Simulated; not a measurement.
# MnAl2N3: one candidate of a structure search

Aim: relax a trial structure of MnAl2N3 and see where it ends, then test the end with a random kick.

Program: an electronic-structure code. Level of theory: DFT PBE, scalar-relativistic, plane waves, PAW. These are calculated values, not measurements.

## (1) The system as given

Symmetry: P6/mmm, No. 191, hexagonal system. Conventional cell: a = 3.905 Å, b = 3.905 Å, c = 6.910 Å, α = 90.00°, β = 90.00°, γ = 120.00°. Around Mn (site symmetry 6/mmm) lie 2 Al at 1.84 Å and 6 N at 2.25 Å. Around Al (site symmetry 6mm) lie 1 N at 1.61 Å and 1 Mn at 1.84 Å. N (site symmetry -6m2) is surrounded by 3 N at 2.25 Å and 3 Mn at 2.25 Å. Around N (site symmetry 6/mmm) lie 2 Al at 1.61 Å.

Coordinates:

```
Mn Al N
1.0
     3.90507    0.00000    0.00000
    -1.95253    3.38189    0.00000
     0.00000    0.00000    6.90974
Mn Al N
1 2 3
Direct
  0.00000 0.00000 0.50000
  0.00000 0.00000 0.23319
  0.00000 0.00000 0.76681
  0.33333 0.66667 0.50000
  0.66667 0.33333 0.50000
  0.00000 0.00000 0.00000
```

A structure generator made this guess: random cell by space group and Wyckoff sites (P6/mmm, No. 191). Lengths come from tabulated atomic sizes and are only a guess.

## (2) The guess as it stands, on a coarse mesh

File input.yaml:

```yaml
crystal:
  lattice:
    - [3.90506605, 0.0, 0.0]
    - [-1.95253303, 3.3818864, 0.0]
    - [0.0, 0.0, 6.90973865]
  atoms:
    - { symbol: Mn, position: [0.0, 0.0, 0.5], spin: 4.0 }
    - { symbol: Al, position: [0.0, 0.0, 0.23318523] }
    - { symbol: Al, position: [0.0, 0.0, 0.76681477] }
    - { symbol: "N", position: [0.33333333, 0.66666667, 0.5] }
    - { symbol: "N", position: [0.66666667, 0.33333333, 0.5] }
    - { symbol: "N", position: [0.0, 0.0, 0.0] }
basis:
  ecutwfc: 420
kpoints:
  mp_grid: { grid: [6, 6, 4] }
hamiltonian:
  xc: pbe
scf:
  occupations: { method: gaussian, width: 0.1 }
  lower_state_search: "off"
output:
  forces: true
  stress: true
  eigenvalues: true
  populations: true
magnetization:
  spin_polarized: true
```

Launch:

```
dft run input.yaml --threads 1 --pin off --max-ram 2560MiB --backend cpu --events-out ev --progress --plain --runs-dir out
```

The program printed, cut to the lines that bear on the results:

```text
Warning: RAYON_NUM_THREADS=1 ignored (pool sized by the plan → 1); use --threads N
[...]
Pseudopotentials: kind: paw
Pseudopotential: Mn, paw, valence charge 15, recommended cutoff 420 eV (normal), Mn.paw
Pseudopotential: Al, paw, valence charge 3, recommended cutoff 420 eV (normal), Al.paw
Pseudopotential: N, paw, valence charge 5, recommended cutoff 420 eV (normal), N.paw
Functional definition: PBE
[...]
Crystal: 6 atoms, lattice volume = 91.253 Å³
Basis set: ecut = 420 eV, 1799 PW (Γ), exchange–correlation on 54×54×96 points (8 copies of the dense FFT grid, shifted against one another)
Bands: 26, of which v1, the nominal top of the filled ones, is band 18 counted from 1 (17 counted from 0)
Symmetry: 24 space group operations
[...]
  atom   3  Al     0.00000000    -0.00000000     5.08656903
  atom   4  N     -0.00000000     0.00000000    -0.00000000
  atom   5  N      0.00000000    -0.00000000     0.00000000
  atom   6  N      0.00000000     0.00000000     0.00000000
[...]
--- Stress (GPa, compression-positive) ---
      -19.723862       0.000000       0.000000
        0.000000     -19.723862       0.000000
        0.000000       0.000000      72.965702
  P = ⅓ Tr σ = 11.1727 GPa (111.727 kbar)
--- Band table (eV; the first three rows and the last of 42) ---
[... band rows left out ...]
[...]
--- Löwdin populations: 6 sites ---
  site symbol       q [e]    m [muB]
     0     Mn     14.7464     0.4719
     1     Al      2.0518    -0.0836
     2     Al      2.0518    -0.0836
     3      N      5.4315     0.3895
     4      N      5.4315     0.3895
     5      N      6.0334    -0.0153
  spilling = 0.007042 (of n_electrons = 36.000000)
```

Run time: 11 s. Hardware: 1 thread of Intel Xeon at 2.70GHz, shared host; peak memory 0.43 GiB.

By site:

```csv
atom,moment in the atom's sphere (μB),Löwdin electrons
Mn1,0.41,14.75
Al2,-0.01,2.05
Al3,-0.01,2.05
N4,0.33,5.43
N5,0.33,5.43
N6,-0.01,6.03
```

The Löwdin counts miss 0.25 of the 36 electrons, which the atomic orbitals do not span, so they are no charges.

The probe gives pressure 11.2 GPa, largest force 5.09 eV/Å, gap on this mesh none (metal). A guess like this is first relaxed loosely on the coarse mesh.

## (3) Coarse relaxation

input.yaml: that of step 2 with these lines changed.

```diff
@@ -28 +28,6 @@
   spin_polarized: true
+relax:
+  adjacent_minimum: "off"
+  f_tol: 0.04
+  max_steps: 70
+  cell: { stress_tol: 0.4 }
```

Launch:

```
dft run input.yaml --threads 1 --pin off --max-ram 2560MiB --backend cpu --events-out ev --progress --plain --runs-dir out
```

The program printed:

```text
Warning: RAYON_NUM_THREADS=1 ignored (pool sized by the plan → 1); use --threads N
Engine: dft, x86_64-unknown-linux-gnu
[... 5 set-up lines as earlier in the session ...]
  parameter kappa = 0.804
  parameter beta = 0.06672455060314922
  exchange = pbe_x(kappa = kappa, mu = beta*pi^2/3)
  correlation = pbe_c(beta = beta)
Crystal: 6 atoms, lattice volume = 91.253 Å³
Basis set: ecut = 420 eV, 1799 PW (Γ), exchange–correlation on 54×54×96 points (8 copies of the dense FFT grid, shifted against one another)
Bands: 26, of which v1, the nominal top of the filled ones, is band 18 counted from 1 (17 counted from 0)
[... 1 set-up line as earlier in the session ...]
Space group: P6/mmm (ITA 191), of the structure as read, at distance tolerance 4.5e-5 Å
Magnetic group: BNS 191.233 (UNI 1463), of the structure as read, at distance tolerance 4.5e-5 Å
k-points: 21 of 144
Non-local potential: Mn, projectors of the file, l = 0: 3, l = 1: 2, l = 2: 3, l = 3: 1
Non-local potential: Al, projectors of the file, l = 0: 2, l = 1: 2, l = 2: 1
Non-local potential: N, projectors of the file, l = 0: 2, l = 1: 2, l = 2: 1
PAW form: soft (Blöchl's): semilocal exchange-correlation on the pseudo side does not see the compensation charge
PAW one-centre angular grid: Mn, 590 points (default); XC on 64 Gauss nodes
PAW one-centre angular grid: Al, 110 points (default); XC on 64 Gauss nodes
PAW one-centre angular grid: N, 110 points (default); XC on 64 Gauss nodes
Initial density: superposition of atomic densities (chi_scale 0.1, normalization cell, long waves kept (reshape's long-wave potential 0.20 eV rms))
Starting moments: Σ|m| = 4 μB on 1 of 6 sites
Initial wavefunctions: pseudopotential atomic-orbital guess
Functional: x = pbe(κ = 0.804, μ = 0.2195149727645171), c = pbe(β = 0.06672455060314922)
SCF iter   1: F=—  HF=-6133.238273 eV  |F-HF|=—  |Δ(HF+E_count)|=         —  Δρ=3.13e-1 (↑1.01e-1 ↓3.13e-1)  dr2=1.68e2  dr2_m=1.28e1  M=0.250 μB ∫|m|=0.687 μB  β_m=0.30  ethr=3.10e-3  ⟨swp⟩=6.0  Hψ=5212  notcnv=0  defer=1
preconditioner: auto → Kerker (q_TF=auto, 2.337 Å⁻¹)  [metal: Δε(μ)=0.021 eV  Ē_g=9.690 eV  σ=0.100 eV  W_gap=0.12  n_scr=22 (ndim 8)  ℏωp=20.6 eV  f_vac=0.000  D(μ)=1.32/eV (n_scr^D=2)]
spin=Collinear: Kerker preconditioning applied to the charge; magnetization (m = ρ↑ − ρ↓) channel mixes plain (no charge-response kernel on spin).
SCF iter   2: F=—  HF=-6120.699222 eV  |F-HF|=—  |Δ(HF+E_count)|=    1.25e1  Δρ=2.04e-1 (↑2.04e-1 ↓8.57e-2)  dr2=6.27e1  dr2_m=4.99e0  M=1.963 μB ∫|m|=2.543 μB  β_m=0.30  ethr=3.10e-3  ⟨swp⟩=4.6  Hψ=3465  notcnv=0  defer=103
SCF iter   3: F=—  HF=-6114.732419 eV  |F-HF|=—  |Δ(HF+E_count)|=    5.97e0  Δρ=9.17e-2 (↑6.34e-2 ↓9.17e-2)  dr2=6.47e0  dr2_m=4.31e0  M=1.369 μB ∫|m|=2.307 μB  β_m=0.30  ethr=3.10e-3  ⟨swp⟩=4.0  Hψ=2806  notcnv=0  defer=102
Mixer restart at iter 3: flushing history
spin-set hold released at iteration 3 (the charge has settled, or the pull on large starting moments outlasts its swing): the magnetisation degrees of freedom join the quasi-Newton model from the next iteration; the mixer history was flushed
SCF iter   4: F=—  HF=-6114.505270 eV  |F-HF|=—  |Δ(HF+E_count)|=   2.27e-1  Δρ=7.11e-2 (↑7.11e-2 ↓4.07e-2)  dr2=3.02e0  dr2_m=2.05e0  M=1.809 μB ∫|m|=2.436 μB  β_m=0.47  ethr=3.10e-3  ⟨swp⟩=2.3  Hψ=1694  notcnv=0  defer=103
SCF iter   5: F=—  HF=-6114.826669 eV  |F-HF|=—  |Δ(HF+E_count)|=   3.21e-1  Δρ=7.50e-2 (↑1.70e-2 ↓7.50e-2)  dr2=8.06e0  dr2_m=1.30e0  M=1.370 μB ∫|m|=2.083 μB  β_m=0.58  ethr=3.10e-3  ⟨swp⟩=3.0  Hψ=2205  notcnv=0  defer=102
SCF iter   6: F=—  HF=-6114.727709 eV  |F-HF|=—  |Δ(HF+E_count)|=   9.90e-2  Δρ=5.23e-2 (↑5.23e-2 ↓1.94e-2)  dr2=3.75e0  dr2_m=3.83e-1  M=1.116 μB ∫|m|=1.600 μB  β_m=0.47  ethr=3.10e-3  ⟨swp⟩=3.3  Hψ=2082  notcnv=0  defer=105
SCF iter   7: F=—  HF=-6114.459729 eV  |F-HF|=—  |Δ(HF+E_count)|=   2.68e-1  Δρ=2.30e-2 (↑2.30e-2 ↓9.59e-3)  dr2=7.04e-1  dr2_m=1.01e-1  M=1.052 μB ∫|m|=1.470 μB  β_m=0.74  ethr=3.10e-3  ⟨swp⟩=2.6  Hψ=2009  notcnv=0  defer=105
SCF iter   8: F=—  HF=-6114.455295 eV  |F-HF|=—  |Δ(HF+E_count)|=   4.43e-3  Δρ=6.62e-3 (↑5.21e-3 ↓6.62e-3)  dr2=1.02e-1  dr2_m=1.01e-2  M=1.085 μB ∫|m|=1.360 μB  β_m=0.87  ethr=1.96e-3  ⟨swp⟩=2.4  Hψ=1502  notcnv=0  defer=105
SCF iter   9: F=—  HF=-6114.470457 eV  |F-HF|=—  |Δ(HF+E_count)|=   1.52e-2  Δρ=6.05e-3 (↑5.38e-3 ↓6.05e-3)  dr2=1.18e-1  dr2_m=2.18e-3  M=1.095 μB ∫|m|=1.351 μB  β_m=0.93  ethr=2.83e-4  ⟨swp⟩=1.5  Hψ=1384  notcnv=0  defer=102
SCF iter  10: F=—  HF=-6114.466231 eV  |F-HF|=—  |Δ(HF+E_count)|=   4.23e-3  Δρ=1.95e-3 (↑1.95e-3 ↓1.39e-3)  dr2=8.60e-3  dr2_m=5.21e-4  M=1.066 μB ∫|m|=1.336 μB  β_m=0.76  ethr=2.83e-4  ⟨swp⟩=2.0  Hψ=1437  notcnv=0  defer=102
SCF iter  11: F=—  HF=-6114.465277 eV  |F-HF|=—  |Δ(HF+E_count)|=   9.54e-4  Δρ=6.43e-4 (↑6.36e-4 ↓6.43e-4)  dr2=1.71e-3  dr2_m=4.85e-5  M=1.062 μB ∫|m|=1.333 μB  β_m=0.88  ethr=2.39e-5  ⟨swp⟩=2.2  Hψ=1439  notcnv=0  defer=102
SCF iter  12: F=—  HF=-6114.465266 eV  |F-HF|=—  |Δ(HF+E_count)|=   1.03e-5  Δρ=8.42e-4 (↑8.42e-4 ↓5.06e-4)  dr2=1.59e-3  dr2_m=5.61e-5  M=1.064 μB ∫|m|=1.335 μB  β_m=0.80  ethr=4.75e-6  ⟨swp⟩=2.3  Hψ=1419  notcnv=0  defer=102
SCF iter  13: F=—  HF=-6114.465214 eV  |F-HF|=—  |Δ(HF+E_count)|=   5.28e-5  Δρ=4.48e-4 (↑4.48e-4 ↓2.62e-4)  dr2=5.18e-4  dr2_m=1.40e-5  M=1.063 μB ∫|m|=1.335 μB  β_m=0.89  ethr=4.42e-6  ⟨swp⟩=1.0  Hψ=990  notcnv=0  defer=102
SCF iter  14: F=—  HF=-6114.465187 eV  |F-HF|=—  |Δ(HF+E_count)|=   2.69e-5  Δρ=1.87e-4 (↑1.87e-4 ↓1.13e-4)  dr2=1.05e-4  dr2_m=1.63e-6  M=1.062 μB ∫|m|=1.335 μB  β_m=0.83  ethr=1.44e-6  ⟨swp⟩=1.0  Hψ=990  notcnv=0  defer=102
SCF iter  15: F=—  HF=-6114.465173 eV  |F-HF|=—  |Δ(HF+E_count)|=   1.39e-5  Δρ=3.42e-5 (↑3.42e-5 ↓2.00e-5)  dr2=5.66e-6  dr2_m=1.95e-7  M=1.061 μB ∫|m|=1.335 μB  β_m=0.84  ethr=2.91e-7  ⟨swp⟩=1.0  Hψ=1007  notcnv=0  defer=102
SCF iter  16: F=—  HF=-6114.464752 eV  |F-HF|=—  |Δ(HF+E_count)|=   4.21e-4  Δρ=2.02e-5 (↑2.02e-5 ↓1.64e-5)  dr2=1.33e-6  dr2_m=3.07e-8  M=1.061 μB ∫|m|=1.335 μB  β_m=0.89  ethr=1.57e-8  ⟨swp⟩=2.0  Hψ=1656  notcnv=0  defer=102
SCF iter  17: F=—  HF=-6114.464752 eV  |F-HF|=—  |Δ(HF+E_count)|=   3.06e-8  Δρ=1.17e-5 (↑1.17e-5 ↓7.89e-6)  dr2=4.22e-7  dr2_m=5.41e-9  M=1.061 μB ∫|m|=1.335 μB  β_m=0.89  ethr=3.70e-9  ⟨swp⟩=2.6  Hψ=1502  notcnv=0  defer=102
SCF iter  18: F=—  HF=-6114.464752 eV  |F-HF|=—  |Δ(HF+E_count)|=   2.86e-8  Δρ=8.10e-6 (↑8.10e-6 ↓7.27e-6)  dr2=2.15e-7  dr2_m=2.53e-9  M=1.061 μB ∫|m|=1.334 μB  β_m=0.83  ethr=1.17e-9  ⟨swp⟩=2.2  Hψ=1281  notcnv=0  defer=102
SCF iter  19: F=-6114.464752 eV  HF=-6114.464752 eV  |F-HF|=3.87e-8  |Δ(HF+E_count)|=   3.06e-9  Δρ=3.75e-6 (↑3.75e-6 ↓3.24e-6)  dr2=4.52e-8  dr2_m=3.49e-10  M=1.061 μB ∫|m|=1.334 μB  ethr=2.78e-10  ⟨swp⟩=9.6  Hψ=5023  notcnv=0
SCF 1 converged in 19 iterations: F = -6114.464752 eV  dr2 = 4.52e-8
relax step   1: F+E_penalty+E_count = -6114.46475195 eV  Δ(F+E_penalty+E_count) = +0.000e0 eV  max|allowed force component| = 5.087e0 eV/Å  Δτ_max = 0.0000 Å  P = +11.173 GPa  Ω = 91.253 Å³  (19 SCF iters, dr2 threshold 1.00e-7 eV, accepted)
[... from here on, the SCF cycles and remarks between the steps are left out ...]
relax step   2: F+E_penalty+E_count = -6116.97680014 eV  Δ(F+E_penalty+E_count) = -2.512e0 eV  max|allowed force component| = 1.718e0 eV/Å  Δτ_max = 0.0607 Å  P = +5.080 GPa  Ω = 90.959 Å³  energy of the carried Pulay correction = +5.490e-4 eV  (11 SCF iters, dr2 threshold 6.00e-7 eV, accepted)
relax step   3: F+E_penalty+E_count = -6118.49894343 eV  Δ(F+E_penalty+E_count) = -1.522e0 eV  max|allowed force component| = 4.668e-1 eV/Å  Δτ_max = 0.0438 Å  P = +3.317 GPa  Ω = 87.819 Å³  energy of the carried Pulay correction = +6.519e-3 eV  (12 SCF iters, dr2 threshold 6.00e-7 eV, accepted)
relax step   4: F+E_penalty+E_count = -6118.96493161 eV  Δ(F+E_penalty+E_count) = -4.660e-1 eV  max|allowed force component| = 5.995e-1 eV/Å  Δτ_max = 0.0277 Å  P = -2.403 GPa  Ω = 90.117 Å³  energy of the carried Pulay correction = +2.131e-3 eV  (15 SCF iters, dr2 threshold 6.00e-7 eV, accepted)
relax step   5: F+E_penalty+E_count = -6119.14492230 eV  Δ(F+E_penalty+E_count) = -1.800e-1 eV  max|allowed force component| = 2.453e-1 eV/Å  Δτ_max = 0.0251 Å  P = +1.704 GPa  Ω = 85.347 Å³  energy of the carried Pulay correction = +1.137e-2 eV  (14 SCF iters, dr2 threshold 6.00e-7 eV, accepted)
relax step   6: F+E_penalty+E_count = -6119.15127930 eV  Δ(F+E_penalty+E_count) = -6.357e-3 eV  max|allowed force component| = 4.655e-1 eV/Å  Δτ_max = 0.0285 Å  P = -0.175 GPa  Ω = 87.067 Å³  energy of the carried Pulay correction = +7.981e-3 eV  (12 SCF iters, dr2 threshold 6.00e-7 eV, accepted)
relax step   7: F+E_penalty+E_count = -6119.15966525 eV  Δ(F+E_penalty+E_count) = -8.386e-3 eV  max|allowed force component| = 7.404e-4 eV/Å  Δτ_max = 0.0114 Å  P = -0.013 GPa  Ω = 86.452 Å³  energy of the carried Pulay correction = +9.186e-3 eV  (11 SCF iters, dr2 threshold 6.00e-7 eV, accepted)
relax step   8: F+E_penalty+E_count = -6119.24447524 eV  Δ(F+E_penalty+E_count) = -8.481e-2 eV  max|allowed force component| = 3.947e-2 eV/Å  Δτ_max = 0.0000 Å  P = +0.923 GPa  Ω = 86.452 Å³  stress off target by 2.99e0 GPa  SCF on the basis re-selected at this cell (its energy is not comparable with the rows above)  (12 SCF iters)
relax step   9: F+E_penalty+E_count = -6119.25631864 eV  Δ(F+E_penalty+E_count) = -1.184e-2 eV  max|allowed force component| = 6.172e-4 eV/Å  Δτ_max = 0.0137 Å  P = +0.164 GPa  Ω = 86.766 Å³  energy of the carried Pulay correction = -6.134e-4 eV  (13 SCF iters, dr2 threshold 6.00e-7 eV, accepted)
relax step  10: F+E_penalty+E_count = -6119.25634272 eV  Δ(F+E_penalty+E_count) = -2.408e-5 eV  max|allowed force component| = 1.909e-3 eV/Å  Δτ_max = 0.0022 Å  P = -0.008 GPa  Ω = 86.869 Å³  energy of the carried Pulay correction = -8.163e-4 eV  (12 SCF iters, dr2 threshold 4.33e-7 eV, accepted)
relax step  11: F+E_penalty+E_count = -6119.25749068 eV  Δ(F+E_penalty+E_count) = -1.148e-3 eV  max|allowed force component| = 2.271e-3 eV/Å  Δτ_max = 0.0000 Å  P = +0.010 GPa  Ω = 86.869 Å³  stress off target by 7.40e-2 GPa  SCF on the basis re-selected at this cell (its energy is not comparable with the rows above)  (7 SCF iters)
basis re-selected at this cell: Δ(F+E_penalty+E_count) = -1.148e-3 eV, ΔP = +0.018 GPa vs the last step (what re-selecting the basis moved, of the pressure what is left beyond the Pulay correction that the steps carried, after the strain that the cell walked since its last selection, with what the two solves' SCF thresholds leave and, on support functions, any second-order correction that the steps lacked; it is no measure of the basis error at this ecutwfc). This SCF's stress stands 7.40e-2 GPa from its target on what of the cell is left free (relax.cell.stress_tol is 4.00e-1 GPa) and its largest allowed force component is 2.27e-3 eV/Å (relax.f_tol is 4.00e-2 eV/Å): within both
SCF converged after 7 iterations
Magnetization: 0.8327 μB (18.4163 up, 17.5837 down)
Absolute magnetization: 0.8463 μB (∫|ρ↑−ρ↓|, with the PAW one-centre terms)
Spin contamination: 0.0180 ħ² per cell (⟨S²⟩ above its minimum at these occupations)
Per-site moments (μB) at R_I (Å): [(0.037758912448818065, 0.8279201654904267), (0.005700246425084094, 0.7041181559296832), (0.005700246425084004, 0.704118155929684), (0.25897934578752396, 0.8279201654904267), (0.25897934578752413, 0.8279201654904269), (0.01906769672350893, 0.7041181559296832)]
Free energy (F): -6119.257491 eV
Harris-Foulkes:  -6119.257491 eV  (|F-HF|=5.82e-11)
Internal energy: -6119.233470 eV  (E = F + TS)
E sigma→0 (E₀):  -6119.245480 eV
Entropy (-TS):   -0.024020 eV (-4.003 meV/atom)
Fermi energy:    6.337166 eV
--- Per-component energies (eV) ---
  E_band       = -374.986816
  E_kinetic    = 728.709180
  E_local      = -5617.890855  (includes V_loc(G=0)·N_el)
  E_nonlocal   = 397.000061
  E_hartree    = 2448.310022
  E_xc         = -368.722331
  E_vxc        = -426.212417  (∫ρ·V_xc dr)
  E_paw        = -2609.692338  (= ΣΔE_a)
  E_vpaw       = -353.212632  (= ΣTr[D̂ρ^β])
  E_aug_tail   = 0.000252  (compensation charges beyond the density's cutoff)
  E_ewald      = -1096.947460
  E_smearing   = -0.024020  (= −TS)
  E_closure    = 0.000000  (closes the sum)
  Σ components = -6119.257491   (vs F -6119.257491, Δ=0.00e0)
--- Forces (eV/Å), atoms counted from 1 ---
  atom   1  Mn    -0.00000000    -0.00000000     0.00000000
  atom   2  Al    -0.00000000    -0.00000000     0.00227105
  atom   3  Al     0.00000000     0.00000000    -0.00227105
  atom   4  N     -0.00000000    -0.00000000    -0.00000000
  atom   5  N      0.00000000     0.00000000     0.00000000
  atom   6  N     -0.00000000     0.00000000     0.00000000
  max |Σ_I F_I| component: 7.40e-17 eV/Å
--- Stress (GPa, compression-positive) ---
       -0.022536      -0.000000      -0.000000
       -0.000000      -0.022536      -0.000000
       -0.000000      -0.000000       0.073962
  P = ⅓ Tr σ = 0.0096 GPa (0.096 kbar)
--- Band table (eV; the first three rows and the last of 42) ---
  k-point 0 ↑: bands = ["-73.3008", "-42.1228", "-42.1228", "-41.9220", "-11.6043", "-7.1681", "-3.9493", "-1.1802", "-0.8458", "-0.8458", "1.3854", "1.3975", "5.4222", "5.4222", "6.0037", "6.0682", "6.1284", "6.1284", "6.2442", "6.2929", "6.2929", "9.3490", "9.3490", "11.4678", "12.3481", "14.2993"]
[... 2 lines left out ...]
  k-point 20 ↓: bands = ["-73.2499", "-42.0941", "-42.0941", "-41.8763", "-8.2413", "-8.2413", "-6.5906", "-1.4071", "1.5947", "2.3456", "2.3456", "3.6291", "3.6291", "3.9942", "4.2783", "4.2783", "5.3159", "7.3123", "7.3123", "7.3229", "7.3229", "8.5941", "8.5941", "9.6522", "9.7181", "9.8396"]
--- Relaxed structure (9 steps of the walk, 9 accepted, 2 SCFs on fresh bases) ---
  F+E_penalty+E_count = -6119.25749068 eV   max|allowed force component| = 2.271e-3 eV/Å   (the final SCF, on the basis selected at the relaxed cell)
  cell:  # Å, volume = 86.8691 Å³
    - [3.4763631302794002, 2.5698402261554886e-9, 6.607264510562249e-18]
    - [-1.738181567365247, 3.0106187823166324, -3.3036322595110594e-18]
    - [1.1691088036272506e-17, -8.054753854138099e-33, 8.30012195114427]
  atoms:
    - { symbol: Mn, position: [-1.925929944387236e-34, 1.7672787007403142e-35, 0.4999999999999999] }
    - { symbol: Al, position: [-9.01401264259922e-19, 7.694292592244702e-28, 0.20565397898144816] }
    - { symbol: Al, position: [9.014012642599218e-19, -7.694292238788966e-28, 0.7943460210185516] }
    - { symbol: N, position: [0.3333333333333333, 0.6666666666666665, 0.4999999999999999] }
    - { symbol: N, position: [0.6666666666666665, 0.33333333333333315, 0.4999999999999999] }
    - { symbol: N, position: [1.594808964161277e-35, -2.6669841861494667e-35, -1.673699073000208e-19] }
--- Löwdin populations: 6 sites ---
  site symbol       q [e]    m [muB]
     0     Mn     14.2975     0.0135
     1     Al      2.4841     0.0733
     2     Al      2.4841     0.0733
     3      N      5.3623     0.3235
     4      N      5.3623     0.3235
     5      N      5.8189     0.0242
  spilling = 0.005296 (of n_electrons = 36.000000)
```

It took 94 s on 1 thread of Intel Xeon at 2.70GHz, shared host; peak memory 0.45 GiB.

Step by step:

| step | energy from step 1 (eV/cell) | largest force component (eV/Å) | pressure (GPa) | volume (Å³) |
| --- | --- | --- | --- | --- |
| 1 | 0.0000 | 5.0866 | 11.17 | 91.25 |
| 2 | -2.5120 | 1.7176 | 5.08 | 90.96 |
| 3 | -4.0342 | 0.4668 | 3.32 | 87.82 |
| 4 | -4.5002 | 0.5995 | -2.40 | 90.12 |
| 5 | -4.6802 | 0.2453 | 1.70 | 85.35 |
| 6 | -4.6865 | 0.4655 | -0.17 | 87.07 |
| 7 | -4.6949 | 0.0007 | -0.01 | 86.45 |
| 8 | -4.7797 | 0.0395 | 0.92 | 86.45 |
| 9 | -4.7916 | 0.0006 | 0.16 | 86.77 |
| 10 | -4.7916 | 0.0019 | -0.01 | 86.87 |
| 11 | -4.7927 | 0.0023 | 0.01 | 86.87 |

Step 1 is the start. Steps 8, 11 each repeat the geometry before them on a plane-wave basis chosen anew, so the energy can jump there without any move.

|  | before | after | change |
| --- | --- | --- | --- |
| a (Å) | 3.905 | 3.476 | -11.0 % |
| b (Å) | 3.905 | 3.476 | -11.0 % |
| c (Å) | 6.910 | 8.300 | +20.1 % |
| volume (Å³/atom) | 15.21 | 14.48 | -4.8 % |
| shortest distance (Å) | 1.611 | 1.707 | +5.9 % |
| space group (0.01 Å) | P6/mmm | P6/mmm | same |

Forces and stress were held to the start's 24 operations: a distortion of lower symmetry was not tested.

Site by site:

```csv
atom,moment in the atom's sphere (μB),Löwdin electrons
Mn1,0.04,14.30
Al2,0.01,2.48
Al3,0.01,2.48
N4,0.26,5.36
N5,0.26,5.36
N6,0.02,5.82
```

The Löwdin counts miss 0.19 of the 36 electrons, which the atomic orbitals do not span, so they are no charges.

(Continued in part 2 of 3.)
